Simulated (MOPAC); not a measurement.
**AM1 run of AlH3S2O (SMILES [OH][Al]([SH])[SH])**

What is the adiabatic ionisation energy of AlH3S2O at AM1? 

The calculation is run with MOPAC 23.2.5.

## (1) The structure to begin with

AlH3S2O has 7 atoms, charge 0, and is taken as a singlet. SMILES: `[OH][Al]([SH])[SH]`. All atoms were displaced at random from a relaxed shape. The run starts from this shape.

Bond lengths: O1–Al2 1.678 Å, Al2–S3 2.175 Å, Al2–S4 2.180 Å, O1–H5 0.944 Å, S3–H6 1.359 Å, S4–H7 1.319 Å. Angles: O1–Al2–S3 115.5°, O1–Al2–S4 121.1°, S3–Al2–S4 123.3°, Al2–O1–H5 125.3°, Al2–S3–H6 92.8°, Al2–S4–H7 95.5°.

## (2) A structure relaxation at AM1

Contents of calc.mop:

```
CYCLES=300 GNORM=0.05 PRECISE DISP BONDS AM1 AUX(PRECISION=9) THREADS=1
job AlH3OS2
[OH][Al]([SH])[SH]
O     -1.985952 1     0.161149 1     0.473171 1
Al    -0.346713 1     0.023723 1     0.144291 1
S      0.962274 1     0.033417 1     1.881197 1
S      0.381059 1    -0.146990 1    -1.903696 1
H     -2.671528 1     0.192411 1    -0.175069 1
H      2.079569 1    -0.115073 1     1.122820 1
H      1.655429 1    -0.248034 1    -1.577936 1
```

Launch:

```console
mopac calc.mop
```

calc.out:

```text
MOPAC v23.2.5
AM1 CALCULATION RESULTS
[...]
 *  GNORM      - EXIT WHEN GRADIENT NORM DROPS BELOW 0.050
[...]
           Empirical Formula: H3 O Al S2  =     7 atoms
      MOLECULAR POINT GROUP   :   Cs
[...]
 CYCLE:     1 TIME:   0.000 TIME LEFT:  2.00D  GRAD.:    72.148 HEAT: -68.62856
[...]
 CYCLE:    27 TIME:   0.000 TIME LEFT:  2.00D  GRAD.:     0.041 HEAT: -77.18234
[...]
     SCF FIELD WAS ACHIEVED
[...]
                              SUM =        -77.18234 KCAL/MOL = FINAL HEAT OF FORMATION
          TOTAL ENERGY            =       -802.08750 EV
          ELECTRONIC ENERGY       =      -1875.25625 EV
          CORE-CORE REPULSION     =       1073.16875 EV
          COSMO AREA              =        135.07 SQUARE ANGSTROMS
          COSMO VOLUME            =        126.46 CUBIC ANGSTROMS
          GRADIENT NORM           =          0.04095          =       0.01548 PER ATOM
          IONIZATION POTENTIAL    =          9.677354 EV
          HOMO LUMO ENERGIES (EV) =         -9.677 -1.862
          NO. OF FILLED LEVELS    =         12
          MOLECULAR WEIGHT        =        110.1246         POINT GROUP:  Cs
[...]
                             CARTESIAN COORDINATES
   1    O       -2.056522074     0.173486913     0.488965689
   2   Al       -0.383937102     0.028545554     0.160186061
   3    S        1.027938749     0.031235907     1.997074653
   4    S        0.381273569    -0.158533566    -2.028773329
   5    H       -2.620253558     0.169251170    -0.284135875
   6    H        2.123665410    -0.099441592     1.270289058
   7    H        1.662267282    -0.237208317    -1.709622931
           Empirical Formula: H3 O Al S2  =     7 atoms
      MOLECULAR POINT GROUP   :   Cs
[...]
              NET ATOMIC CHARGES AND DIPOLE CONTRIBUTIONS
  ATOM NO.   TYPE          CHARGE      No. of ELECS.   s-Pop       p-Pop
    1          O          -0.427103        6.4271     1.84089     4.58622
    2         Al           0.466192        2.5338     0.97316     1.56064
    3          S          -0.160443        6.1604     1.91782     4.24262
    4          S          -0.235599        6.2356     1.91718     4.31842
    5          H           0.232302        0.7677     0.76770
    6          H           0.053679        0.9463     0.94632
    7          H           0.070973        0.9290     0.92903
 DIPOLE           X         Y         Z       TOTAL
 POINT-CHG.     0.326    -0.054    -0.460     0.566
 HYBRID         0.671    -0.097    -0.710     0.982
 SUM            0.997    -0.151    -1.170     1.545
[...]
 * JOB ENDED NORMALLY *
[...]
```

Run time: 0.08 s. Hardware: 1 thread of Arm Neoverse V2, shared host.

The path in brief:

| step | energy from the first frame kept (eV) | largest force (eV/Å) |
| --- | --- | --- |
| 0 | 0.0000 | 1.8434 |
| 2 | -0.2763 | 2.3387 |
| 4 | -0.3385 | 0.9918 |
| 6 | -0.3599 | 0.2462 |
| 8 | -0.3659 | 0.1761 |
| 10 | -0.3691 | 0.0672 |
| 12 | -0.3698 | 0.0649 |
| 14 | -0.3704 | 0.0448 |
| 16 | -0.3706 | 0.0270 |
| 18 | -0.3708 | 0.0335 |
| 20 | -0.3709 | 0.0131 |
| 22 | -0.3709 | 0.0055 |
| 24 | -0.3709 | 0.0084 |
| 26 | -0.3709 | 0.0009 |

After the run. Bond lengths: O1–Al2 1.711 Å, Al2–S3 2.317 Å, Al2–S4 2.326 Å, O1–H5 0.957 Å, S3–H6 1.321 Å, S4–H7 1.322 Å. Angles: O1–Al2–S3 116.3°, O1–Al2–S4 120.6°, S3–Al2–S4 123.1°, Al2–O1–H5 114.9°, Al2–S3–H6 94.0°, Al2–S4–H7 95.5°.

## (3) The doublet cation: a geometry optimisation at AM1

Contents of mol.mop:

```
AM1 DISP DOUBLET GNORM=0.05 CHARGE=1 CYCLES=300 THREADS=1 AUX(PRECISION=6)
optimise of AlH3OS2

O -2.056522 1 0.173487 1 0.488966 1
Al -0.383937 1 0.028546 1 0.160186 1
S 1.027939 1 0.031236 1 1.997075 1
S 0.381274 1 -0.158534 1 -2.028773 1
H -2.620254 1 0.169251 1 -0.284136 1
H 2.123665 1 -0.099442 1 1.270289 1
H 1.662267 1 -0.237208 1 -1.709623 1
```

Launch:

```console
mopac mol.mop
```

mol.out:

```text
MOPAC v23.2.5
AM1 CALCULATION RESULTS
[...]
 *  GNORM      - EXIT WHEN GRADIENT NORM DROPS BELOW 0.050
[...]
           Empirical Formula: H3 O Al S2  =     7 atoms
      MOLECULAR POINT GROUP   :   Cs
[...]
 CYCLE:     1 TIME:   0.008 TIME LEFT:  2.00D  GRAD.:    72.868 HEAT:  138.3425
[...]
 CYCLE:    32 TIME:   0.000 TIME LEFT:  2.00D  GRAD.:     0.049 HEAT:  133.7499
[...]
     SCF FIELD WAS ACHIEVED
[...]
                              SUM =        133.74987 KCAL/MOL = FINAL HEAT OF FORMATION
          TOTAL ENERGY            =       -792.94062 EV
          ELECTRONIC ENERGY       =      -1860.77391 EV
          CORE-CORE REPULSION     =       1067.83329 EV
          COSMO AREA              =        136.05 SQUARE ANGSTROMS
          COSMO VOLUME            =        127.41 CUBIC ANGSTROMS
          GRADIENT NORM           =          0.04888          =       0.01847 PER ATOM
          IONIZATION POTENTIAL    =         13.996878 EV
          ALPHA SOMO LUMO (EV)    =        -14.044 -7.291
          BETA  SOMO LUMO (EV)    =        -13.997 -8.486
          NO. OF ALPHA ELECTRONS  =         12
          NO. OF BETA  ELECTRONS  =         11
          MOLECULAR WEIGHT        =        110.1246         POINT GROUP:  Cs
[...]
                             CARTESIAN COORDINATES
   1    O       -1.956135439     0.175077900     0.658537310
   2   Al       -0.411810566     0.020612327    -0.004787564
   3    S        0.931323416     0.042480318     2.034495988
   4    S        0.444851243    -0.167619813    -2.119148067
   5    H       -2.729722174     0.199342163     0.089167498
   6    H        2.105340387    -0.097781177     1.438583697
   7    H        1.720648692    -0.246423619    -1.774603757
           Empirical Formula: H3 O Al S2  =     7 atoms
      MOLECULAR POINT GROUP   :   Cs
[...]
              NET ATOMIC CHARGES AND DIPOLE CONTRIBUTIONS
  ATOM NO.   TYPE          CHARGE      No. of ELECS.   s-Pop       p-Pop
    1          O          -0.428953        6.4290     1.83037     4.59858
    2         Al           0.488056        2.5119     0.99802     1.51392
    3          S           0.536051        5.4639     1.92663     3.53732
    4          S           0.023082        5.9769     1.92041     4.05651
    5          H           0.285588        0.7144     0.71441
    6          H           0.034410        0.9656     0.96559
    7          H           0.061767        0.9382     0.93823
 DIPOLE           X         Y         Z       TOTAL
 POINT-CHG.     2.503    -0.003     3.144     4.019
 HYBRID         0.614    -0.061     0.067     0.620
 SUM            3.117    -0.063     3.211     4.476
[...]
                    (S**2)  =    0.803466
[...]
 * JOB ENDED NORMALLY *
[...]
```

Run time: 0.1 s. Hardware: 1 thread of Arm Neoverse V2, shared host.

Steps, from the record of the run:

| step | energy from the first frame kept (eV) | largest force (eV/Å) |
| --- | --- | --- |
| 0 | 0.0000 | 2.4651 |
| 2 | -0.1092 | 1.0167 |
| 4 | -0.1312 | 0.5114 |
| 6 | -0.1570 | 0.2377 |
| 8 | -0.1877 | 0.4815 |
| 10 | -0.1940 | 0.1492 |
| 12 | -0.1971 | 0.1123 |
| 14 | -0.1985 | 0.0579 |
| 16 | -0.1990 | 0.0358 |
| 18 | -0.1991 | 0.0078 |
| 20 | -0.1991 | 0.0069 |
| 22 | -0.1991 | 0.0044 |
| 24 | -0.1991 | 0.0053 |
| 26 | -0.1991 | 0.0022 |
| 28 | -0.1992 | 0.0033 |
| 30 | -0.1992 | 0.0020 |
| 31 | -0.1992 | 0.0014 |

After the run. Bond lengths: O1–Al2 1.688 Å, Al2–S3 2.442 Å, Al2–S4 2.289 Å, O1–H5 0.961 Å, S3–H6 1.324 Å, S4–H7 1.324 Å. Angles: O1–Al2–S3 100.0°, O1–Al2–S4 135.5°, S3–Al2–S4 124.5°, Al2–O1–H5 120.4°, Al2–S3–H6 96.4°, Al2–S4–H7 97.2°.

## (4) Outcome

At AM1:

| quantity | value |
| --- | --- |
| run 1, AM1: total energy at the end | -29.47617 Eh |
| run 1, AM1: dipole moment | 1.54 D |
| run 1, AM1: HOMO energy | -9.68 eV |
| run 1, AM1: LUMO energy | -1.86 eV |
| run 1, AM1: HOMO–LUMO gap | 7.81 eV |
| run 1, AM1: heat of formation | -77.2 kcal/mol |
| doublet cation: total energy at the end | -29.14003 Eh |
| doublet cation: HOMO energy (over α and β) | -14.00 eV |
| doublet cation: LUMO energy (over α and β) | -8.49 eV |
| doublet cation: heat of formation | 133.7 kcal/mol |
| doublet cation: ⟨S²⟩ | 0.803 |
| adiabatic ionisation energy (to the doublet cation, no zero-point term) | 9.147 eV |

In words: The adiabatic ionisation energy (to the doublet cation, no zero-point term) is 9.15 eV (211 kcal/mol). The optimisation (run 1, AM1) took 26 steps and changed the energy by -0.371 eV. The optimisation (doublet cation) took 31 steps and changed the energy by -0.199 eV.
